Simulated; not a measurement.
# SrAl3O2: what a guessed cell relaxes into, part 3 of 3

Where does this trial cell of SrAl3O2 go when cell and atoms are let free?

DFT PBE, scalar-relativistic, plane waves, PAW. The steps go on from the part before.

## 7. Full relaxation

The end of the coarse run is made exact in the group found at a tolerance of 0.06 Å and reduced to its primitive cell.

Input file input.yaml:

```yaml
crystal:
  lattice:
    - [5.3363627083, 0.0, 0.0]
    - [-2.6681813541, 4.6214256692, 0.0]
    - [0.0, 0.0, 3.7001695658]
  atoms:
    - { symbol: Sr, position: [0.0, 0.0, 0.0] }
    - { symbol: Al, position: [0.5, 0.0, 0.5] }
    - { symbol: Al, position: [0.5, 0.5, 0.5] }
    - { symbol: Al, position: [0.0, 0.5, 0.5] }
    - { symbol: O, position: [0.3333333333, 0.6666666667, 0.0] }
    - { symbol: O, position: [0.6666666667, 0.3333333333, 0.0] }
basis:
  ecutwfc: 420
kpoints:
  mp_grid: { grid: [12, 12, 10] }
hamiltonian:
  xc: pbe
scf:
  occupations: { method: gaussian, width: 0.1 }
output:
  forces: true
  stress: true
  eigenvalues: true
relax:
  adjacent_minimum: "off"
  f_tol: 0.01
  max_steps: 80
  cell: { stress_tol: 0.05 }
```

Started as:

```sh
$ dft run input.yaml --threads 1 --pin off --max-ram 2560MiB --backend cpu --events-out ev --progress --plain --runs-dir out
```

What it wrote:

```text
Warning: RAYON_NUM_THREADS=1 ignored (pool sized by the plan → 1); use --threads N
Engine: dft, x86_64-unknown-linux-gnu
Pseudopotentials: kind: paw
Pseudopotential: Sr, paw, valence charge 10, recommended cutoff 420 eV (normal), Sr.paw
Pseudopotential: Al, paw, valence charge 3, recommended cutoff 420 eV (normal), Al.paw
Pseudopotential: O, paw, valence charge 6, recommended cutoff 420 eV (normal), O.paw
Functional definition: PBE
  parameter kappa = 0.804
  parameter beta = 0.06672455060314922
  exchange = pbe_x(kappa = kappa, mu = beta*pi^2/3)
  correlation = pbe_c(beta = beta)
Crystal: 6 atoms, lattice volume = 91.252 Å³
Basis set: ecut = 420 eV, 1771 PW (Γ), exchange–correlation on 72×72×50 points (8 copies of the dense FFT grid, shifted against one another)
Bands: 22, of which v1, the nominal top of the filled ones, is band 16 counted from 1 (15 counted from 0)
Symmetry: 24 space group operations
Space group: P6/mmm (ITA 191), of the structure as read, at distance tolerance 4.5e-5 Å
k-points: 114 of 1440
Non-local potential: Sr, projectors of the file, l = 0: 3, l = 1: 2, l = 2: 2
Non-local potential: Al, projectors of the file, l = 0: 2, l = 1: 2, l = 2: 1
Non-local potential: O, projectors of the file, l = 0: 2, l = 1: 2, l = 2: 1
PAW form: soft (Blöchl's): semilocal exchange-correlation on the pseudo side does not see the compensation charge
PAW one-centre angular grid: Sr, 110 points (default); XC on 64 Gauss nodes
PAW one-centre angular grid: Al, 110 points (default); XC on 64 Gauss nodes
PAW one-centre angular grid: O, 110 points (default); XC on 64 Gauss nodes
Initial density: superposition of atomic densities (neutral atoms: chi_scale 0, normalization atom), corrected by the library's trained network
Initial wavefunctions: pseudopotential atomic-orbital guess
Functional: x = pbe(κ = 0.804, μ = 0.2195149727645171), c = pbe(β = 0.06672455060314922)
SCF iter   1: F=—  HF=-6291.692690 eV  |F-HF|=—  |Δ(HF+E_count)|=         —  Δρ=7.19e-3  dr2=7.29e-2  ethr=1.77e-3  ⟨swp⟩=7.9  Hψ=15943  notcnv=0
preconditioner: auto → Kerker (q_TF=auto, 2.279 Å⁻¹)  [metal: Δε(μ)=0.012 eV  Ē_g=11.881 eV  σ=0.100 eV  W_gap=0.07  n_scr=20 (ndim 8)  ℏωp=20.9 eV  f_vac=0.000  D(μ)=2.01/eV (n_scr^D=8)]
SCF iter   2: F=—  HF=-6291.682338 eV  |F-HF|=—  |Δ(HF+E_count)|=   1.04e-2  Δρ=3.89e-3  dr2=2.86e-2  ethr=2.35e-4  ⟨swp⟩=1.2  Hψ=3441  notcnv=0  defer=10
SCF iter   3: F=—  HF=-6291.675724 eV  |F-HF|=—  |Δ(HF+E_count)|=   6.61e-3  Δρ=1.27e-3  dr2=1.34e-3  ethr=9.24e-5  ⟨swp⟩=2.0  Hψ=3047  notcnv=0  defer=12
SCF iter   4: F=—  HF=-6291.675401 eV  |F-HF|=—  |Δ(HF+E_count)|=   3.23e-4  Δρ=5.91e-4  dr2=4.92e-4  ethr=4.31e-6  ⟨swp⟩=2.0  Hψ=3955  notcnv=0  defer=12
SCF iter   5: F=—  HF=-6291.675293 eV  |F-HF|=—  |Δ(HF+E_count)|=   1.08e-4  Δρ=1.10e-4  dr2=1.74e-5  ethr=1.59e-6  ⟨swp⟩=2.2  Hψ=3104  notcnv=0  defer=12
SCF iter   6: F=—  HF=-6291.675124 eV  |F-HF|=—  |Δ(HF+E_count)|=   1.68e-4  Δρ=1.99e-5  dr2=3.70e-7  ethr=5.60e-8  ⟨swp⟩=2.7  Hψ=4000  notcnv=0  defer=21
SCF iter   7: F=-6291.675124 eV  HF=-6291.675124 eV  |F-HF|=1.92e-8  |Δ(HF+E_count)|=   1.56e-7  Δρ=5.02e-6  dr2=2.82e-8  ethr=3.23e-10  ⟨swp⟩=10.0  Hψ=13999  notcnv=0
SCF 1 converged in 7 iterations: F = -6291.675124 eV  dr2 = 2.82e-8
relax step   1: F+E_penalty+E_count = -6291.67512433 eV  Δ(F+E_penalty+E_count) = +0.000e0 eV  max|allowed force component| = 8.481e-18 eV/Å  Δτ_max = 0.0000 Å  P = +0.031 GPa  Ω = 91.252 Å³  (7 SCF iters, dr2 threshold 1.00e-7 eV, accepted)
Crystal: 6 atoms, lattice volume = 91.262 Å³
Initial density: handed on by an earlier stage of this run
Initial wavefunctions: those handed on with the density
iter 1 solved again at ethr=1.46e-7 eV; its pass at ethr=3.10e-3 eV (dr2=4.54e-5 eV) is discarded
SCF iter   1: F=—  HF=-6291.675401 eV  |F-HF|=—  |Δ(HF+E_count)|=         —  Δρ=1.44e-4  dr2=4.87e-5  ethr=1.46e-7  ⟨swp⟩=3.0  Hψ=14574  notcnv=0
preconditioner: auto → Kerker (q_TF=auto, 2.279 Å⁻¹)  [metal: Δε(μ)=0.005 eV  Ē_g=11.934 eV  σ=0.100 eV  W_gap=0.03  n_scr=20 (ndim 8)  ℏωp=20.9 eV  f_vac=0.000  D(μ)=2.12/eV (n_scr^D=8)]
SCF iter   2: F=—  HF=-6291.675227 eV  |F-HF|=—  |Δ(HF+E_count)|=   1.74e-4  Δρ=9.04e-5  dr2=2.02e-5  ethr=1.46e-7  ⟨swp⟩=1.0  Hψ=2508  notcnv=0
SCF iter   3: F=—  HF=-6291.675221 eV  |F-HF|=—  |Δ(HF+E_count)|=   6.04e-6  Δρ=1.48e-5  dr2=5.39e-7  ethr=6.50e-8  ⟨swp⟩=2.1  Hψ=2962  notcnv=0
iter 4 did not close the SCF: its close was put off for the readings that it lacked (scf_convergence_deferred on its scf_iter line)
SCF iter   4: F=-6291.675221 eV  HF=-6291.675221 eV  |F-HF|=2.20e-8  |Δ(HF+E_count)|=   1.57e-7  Δρ=7.09e-6  dr2=5.74e-8  ethr=1.74e-9  ⟨swp⟩=2.3  Hψ=3659  notcnv=0
iter 5 did not close the SCF: its close was put off for the readings that it lacked (scf_convergence_deferred on its scf_iter line)
SCF iter   5: F=-6291.675221 eV  HF=-6291.675221 eV  |F-HF|=1.43e-9  |Δ(HF+E_count)|=   9.39e-9  Δρ=1.64e-6  dr2=3.40e-9  ethr=1.85e-10  ⟨swp⟩=2.1  Hψ=3957  notcnv=0
SCF iter   6: F=-6291.675221 eV  HF=-6291.675221 eV  |F-HF|=1.09e-11  |Δ(HF+E_count)|=  5.58e-10  Δρ=2.85e-7  dr2=8.71e-11  ethr=1.10e-11  ⟨swp⟩=2.0  Hψ=7149  notcnv=0
SCF 2 converged in 6 iterations: F = -6291.675221 eV  dr2 = 8.71e-11
relax step   2: F+E_penalty+E_count = -6291.67522073 eV  Δ(F+E_penalty+E_count) = -9.640e-5 eV  max|allowed force component| = 3.701e-17 eV/Å  Δτ_max = 0.0000 Å  P = +0.011 GPa  Ω = 91.262 Å³  energy of the carried Pulay correction = -8.328e-6 eV  (6 SCF iters, dr2 threshold 8.95e-8 eV, accepted)
Crystal: 6 atoms, lattice volume = 91.270 Å³
iter 1 solved again at ethr=2.70e-8 eV; its pass at ethr=3.10e-3 eV (dr2=8.38e-6 eV) is discarded
SCF iter   1: F=—  HF=-6291.675385 eV  |F-HF|=—  |Δ(HF+E_count)|=         —  Δρ=6.08e-5  dr2=9.13e-6  ethr=2.70e-8  ⟨swp⟩=3.0  Hψ=14518  notcnv=0
preconditioner: auto → Kerker (q_TF=auto, 2.279 Å⁻¹)  [metal: Δε(μ)=0.005 eV  Ē_g=11.932 eV  σ=0.100 eV  W_gap=0.03  n_scr=20 (ndim 8)  ℏωp=20.9 eV  f_vac=0.000  D(μ)=2.12/eV (n_scr^D=8)]
SCF iter   2: F=—  HF=-6291.675220 eV  |F-HF|=—  |Δ(HF+E_count)|=   1.66e-4  Δρ=3.75e-5  dr2=3.71e-6  ethr=2.70e-8  ⟨swp⟩=1.0  Hψ=2508  notcnv=0
SCF iter   3: F=—  HF=-6291.675218 eV  |F-HF|=—  |Δ(HF+E_count)|=   1.29e-6  Δρ=7.40e-6  dr2=1.29e-7  ethr=1.20e-8  ⟨swp⟩=2.1  Hψ=2958  notcnv=0
SCF iter   4: F=—  HF=-6291.675218 eV  |F-HF|=—  |Δ(HF+E_count)|=   3.51e-8  Δρ=3.13e-6  dr2=1.33e-8  ethr=4.17e-10  ⟨swp⟩=2.3  Hψ=3661  notcnv=0
iter 5 did not close the SCF: its close was put off for the readings that it lacked (scf_convergence_deferred on its scf_iter line)
SCF iter   5: F=-6291.675218 eV  HF=-6291.675218 eV  |F-HF|=3.18e-10  |Δ(HF+E_count)|=   2.24e-9  Δρ=7.54e-7  dr2=7.47e-10  ethr=4.29e-11  ⟨swp⟩=2.1  Hψ=3903  notcnv=0
SCF iter   6: F=-6291.675218 eV  HF=-6291.675218 eV  |F-HF|=1.82e-12  |Δ(HF+E_count)|=  1.08e-10  Δρ=1.25e-7  dr2=1.92e-11  ethr=2.41e-12  ⟨swp⟩=2.0  Hψ=7521  notcnv=0
SCF 3 converged in 6 iterations: F = -6291.675218 eV  dr2 = 1.92e-11
relax step   3: F+E_penalty+E_count = -6291.67521836 eV  Δ(F+E_penalty+E_count) = +2.368e-6 eV  max|allowed force component| = 9.252e-18 eV/Å  Δτ_max = 0.0000 Å  P = -0.001 GPa  Ω = 91.270 Å³  energy of the carried Pulay correction = -1.996e-5 eV  (6 SCF iters, dr2 threshold 7.84e-9 eV, accepted)
Initial wavefunctions: pseudopotential atomic-orbital guess (no wavefunctions were taken with the density)
iter 1 solved again at ethr=5.48e-6 eV; its pass at ethr=3.10e-3 eV (dr2=1.70e-3 eV) is discarded
SCF iter   1: F=—  HF=-6291.675420 eV  |F-HF|=—  |Δ(HF+E_count)|=         —  Δρ=9.34e-6  dr2=2.57e-8  ethr=5.48e-6  ⟨swp⟩=2.8  Hψ=21040  notcnv=0
eigensolver tolerance schedule: the retry pair's looser diagonalisation over-reported the residual by 65955.51 of it (diagonalisation noise at an unbounded share of the residual, at the tolerance the schedule requests for it); recorded, not acted on — ethr = c·dr2/N_el stays at c = 1.0e-1
preconditioner: auto → Kerker (q_TF=auto, 2.279 Å⁻¹)  [metal: Δε(μ)=0.004 eV  Ē_g=11.932 eV  σ=0.100 eV  W_gap=0.02  n_scr=20 (ndim 8)  ℏωp=20.9 eV  f_vac=0.000  D(μ)=2.12/eV (n_scr^D=8)]
SCF iter   2: F=—  HF=-6291.675257 eV  |F-HF|=—  |Δ(HF+E_count)|=   1.63e-4  Δρ=4.74e-6  dr2=5.34e-9  ethr=8.30e-11  ⟨swp⟩=4.1  Hψ=7240  notcnv=0
SCF iter   3: F=—  HF=-6291.675257 eV  |F-HF|=—  |Δ(HF+E_count)|=   5.87e-9  Δρ=2.67e-6  dr2=1.67e-9  ethr=1.72e-11  ⟨swp⟩=1.5  Hψ=2931  notcnv=0
SCF iter   4: F=—  HF=-6291.675257 eV  |F-HF|=—  |Δ(HF+E_count)|=   3.12e-9  Δρ=2.16e-7  dr2=6.76e-11  ethr=5.38e-12  ⟨swp⟩=2.1  Hψ=4078  notcnv=0
iter 5 did not close the SCF: its close was put off for the readings that it lacked (scf_convergence_deferred on its scf_iter line)
SCF iter   5: F=-6291.675257 eV  HF=-6291.675257 eV  |F-HF|=1.00e-11  |Δ(HF+E_count)|=  2.73e-12  Δρ=1.03e-7  dr2=1.89e-11  ethr=1.00e-12  ⟨swp⟩=1.0  Hψ=2508  notcnv=0
iter 6 did not close the SCF: its close was put off for the readings that it lacked (scf_convergence_deferred on its scf_iter line)
SCF iter   6: F=-6291.675257 eV  HF=-6291.675257 eV  |F-HF|=3.64e-12  |Δ(HF+E_count)|=  2.73e-12  Δρ=5.72e-8  dr2=3.67e-12  ethr=1.00e-12  ⟨swp⟩=1.0  Hψ=2508  notcnv=0
iter 7 did not close the SCF: its close was put off for the readings that it lacked (scf_convergence_deferred on its scf_iter line)
SCF iter   7: F=-6291.675257 eV  HF=-6291.675257 eV  |F-HF|=0.00e0  |Δ(HF+E_count)|=  2.73e-12  Δρ=2.07e-8  dr2=4.18e-13  ethr=1.00e-12  ⟨swp⟩=1.0  Hψ=2508  notcnv=0
iter 8 did not close the SCF: its close was put off for the readings that it lacked (scf_convergence_deferred on its scf_iter line)
SCF iter   8: F=-6291.675257 eV  HF=-6291.675257 eV  |F-HF|=0.00e0  |Δ(HF+E_count)|=  9.09e-13  Δρ=6.47e-9  dr2=4.87e-14  ethr=1.00e-12  ⟨swp⟩=1.0  Hψ=2508  notcnv=0
SCF iter   9: F=-6291.675257 eV  HF=-6291.675257 eV  |F-HF|=1.82e-12  |Δ(HF+E_count)|=    0.00e0  Δρ=2.04e-9  dr2=5.72e-15  ethr=1.00e-12  ⟨swp⟩=2.0  Hψ=6640  notcnv=0
SCF 4 converged in 9 iterations: F = -6291.675257 eV  dr2 = 5.72e-15
relax step   4: F+E_penalty+E_count = -6291.67525676 eV  Δ(F+E_penalty+E_count) = -3.840e-5 eV  max|allowed force component| = 9.252e-18 eV/Å  Δτ_max = 0.0000 Å  P = -0.001 GPa  Ω = 91.270 Å³  stress off target by 6.02e-3 GPa  SCF on the basis re-selected at this cell (its energy is not comparable with the rows above)  (9 SCF iters)
basis re-selected at this cell: Δ(F+E_penalty+E_count) = -3.840e-5 eV, ΔP = +0.001 GPa vs the last step (what re-selecting the basis moved, of the pressure what is left beyond the Pulay correction that the steps carried, after the strain that the cell walked since its last selection, with what the two solves' SCF thresholds leave and, on support functions, any second-order correction that the steps lacked; it is no measure of the basis error at this ecutwfc). This SCF's stress stands 6.02e-3 GPa from its target on what of the cell is left free (relax.cell.stress_tol is 5.00e-2 GPa) and its largest allowed force component is 9.25e-18 eV/Å (relax.f_tol is 1.00e-2 eV/Å): within both
SCF converged after 9 iterations
Free energy (F): -6291.675257 eV
Harris-Foulkes:  -6291.675257 eV  (|F-HF|=1.82e-12)
Internal energy: -6291.664650 eV  (E = F + TS)
E sigma→0 (E₀):  -6291.669953 eV
Entropy (-TS):   -0.010607 eV (-1.768 meV/atom)
Fermi energy:    9.087314 eV
--- Per-component energies (eV) ---
  E_band       = -50.634172
  E_kinetic    = 660.876346
  E_local      = -1362.213147  (includes V_loc(G=0)·N_el)
  E_nonlocal   = 328.856922
  E_hartree    = 440.214510
  E_xc         = -440.908982
  E_vxc        = -438.347984  (∫ρ·V_xc dr)
  E_paw        = -4410.379995  (= ΣΔE_a)
  E_vpaw       = -120.239944  (= ΣTr[D̂ρ^β])
  E_aug_tail   = 0.004615  (compensation charges beyond the density's cutoff)
  E_ewald      = -1508.114918
  E_smearing   = -0.010607  (= −TS)
  E_closure    = -0.000000  (closes the sum)
  Σ components = -6291.675257   (vs F -6291.675257, Δ=0.00e0)
--- Forces (eV/Å), atoms counted from 1 ---
  atom   1  Sr    -0.00000000     0.00000000     0.00000000
  atom   2  Al    -0.00000000     0.00000000     0.00000000
  atom   3  Al     0.00000000     0.00000000     0.00000000
  atom   4  Al     0.00000000    -0.00000000     0.00000000
  atom   5  O      0.00000000     0.00000000     0.00000000
  atom   6  O      0.00000000    -0.00000000     0.00000000
  max |Σ_I F_I| component: 4.63e-18 eV/Å
--- Stress (GPa, compression-positive) ---
       -0.003888       0.000000       0.000000
        0.000000      -0.003888       0.000000
        0.000000       0.000000       0.006016
  P = ⅓ Tr σ = -0.0006 GPa (-0.006 kbar)
--- Band table (eV; the first three rows and the last of 114) ---
  k-point 0: bands = ["-26.1174", "-10.0437", "-9.4266", "-8.3252", "-8.3252", "-7.9448", "2.2997", "2.6717", "2.6717", "3.6437", "4.5212", "4.8582", "4.8582", "7.6793", "9.2804", "9.2804", "10.1897", "10.2768", "10.2768", "12.3747", "12.9522", "12.9522"]
  k-point 1: bands = ["-26.1143", "-10.0227", "-9.4154", "-8.3184", "-8.3184", "-7.9937", "1.8104", "2.7365", "2.7365", "4.1746", "4.2047", "4.8930", "4.8930", "8.1642", "8.9873", "8.9873", "10.0523", "10.0523", "10.4481", "12.2786", "13.2686", "13.2686"]
  k-point 2: bands = ["-26.1062", "-9.9664", "-9.3858", "-8.3006", "-8.3006", "-8.1196", "1.0642", "2.9190", "2.9190", "3.5160", "4.9947", "4.9947", "5.1882", "8.3519", "8.3519", "9.2177", "9.4663", "9.4663", "11.0656", "11.9832", "13.8755", "13.8755"]
  k-point 113: bands = ["-26.0840", "-9.6659", "-9.6659", "-8.4159", "-8.1367", "-8.1367", "0.7903", "0.7903", "3.2533", "4.5213", "4.5213", "5.7206", "5.7458", "7.0725", "7.0725", "10.9815", "10.9815", "11.5071", "11.5071", "12.9374", "12.9400", "14.4314"]
--- Relaxed structure (3 steps of the walk, 3 accepted, 1 SCFs on fresh bases) ---
  F+E_penalty+E_count = -6291.67525676 eV   max|allowed force component| = 9.252e-18 eV/Å   (the final SCF, on the basis selected at the relaxed cell)
  cell:  # Å, volume = 91.2702 Å³
    - [5.332289536562926, -2.884543021812471e-11, 0.0]
    - [-2.666144768256482, 4.617898199011867, 0.0]
    - [0.0, 0.0, 3.7065588113725965]
  atoms:
    - { symbol: Sr, position: [-1.804015253024462e-35, 1.606635115033829e-35, 0.0] }
    - { symbol: Al, position: [0.5, 4.0389678347315804e-28, 0.5] }
    - { symbol: Al, position: [0.5, 0.5, 0.5] }
    - { symbol: Al, position: [-2.7755575615628914e-17, 0.5, 0.5] }
    - { symbol: O, position: [0.33333333333333326, 0.6666666666666667, 0.0] }
    - { symbol: O, position: [0.6666666666666667, 0.3333333333333333, 0.0] }
```

Run time: 72 s. Hardware: 1 thread of Intel Xeon at 2.70GHz, shared host; peak memory 0.51 GiB.

Relaxation path:

```
step  E - E(step 1) (eV/cell)  largest force component (eV/Å)  pressure (GPa)  volume (Å³)
   1                   0.0000                          0.0000            0.03        91.25
   2                  -0.0001                          0.0000            0.01        91.26
   3                  -0.0001                          0.0000            0.00        91.27
   4                  -0.0001                          0.0000            0.00        91.27
```

Step 1 is the start. Step 4 repeats the geometry before it on a plane-wave basis chosen anew for that cell, so its energy need not be comparable with the rows above.

|  | before | after | change |
| --- | --- | --- | --- |
| a (Å) | 5.336 | 5.332 | -0.1 % |
| b (Å) | 5.336 | 5.332 | -0.1 % |
| c (Å) | 3.700 | 3.707 | +0.2 % |
| volume (Å³/atom) | 15.21 | 15.21 | 0.0 % |
| shortest distance (Å) | 2.407 | 2.409 | +0.1 % |
| space group (0.01 Å) | P6/mmm | P6/mmm | same |

The run keeps the 24 symmetry operations of the start, so it could not have lowered the symmetry.

## 8. Summary of results

This closing draws on all 3 parts. Changes of volume or cell count from the first structure of part 1.

| quantity | value |
| --- | --- |
| symmetry at the end (tolerance 0.05 Å) | space group P6/mmm (No. 191) |
| conventional cell | a = 5.332 Å, b = 5.332 Å, c = 3.707 Å, α = 90.00°, β = 90.00°, γ = 120.00° |
| volume | 15.21 Å³/atom |
| energy over the elements (uncorrected; H, N, O, F and Cl as molecules) | -0.83 eV/atom |
| gap on the mesh | none (metal) |

The space group P6/mmm (No. 191) is kept, and the volume per atom shrinks by 7.3 % from the first guess. It lies below the elements, which doesn't yet make it stable: competing phases were not computed in this session. No finished test with a distortion of lower symmetry is shown, so the end may be a saddle point. A spin-polarised run here lost its starting moments, which speaks against magnetism, though one start doesn't rule it out. Other magnetic orders were not searched.
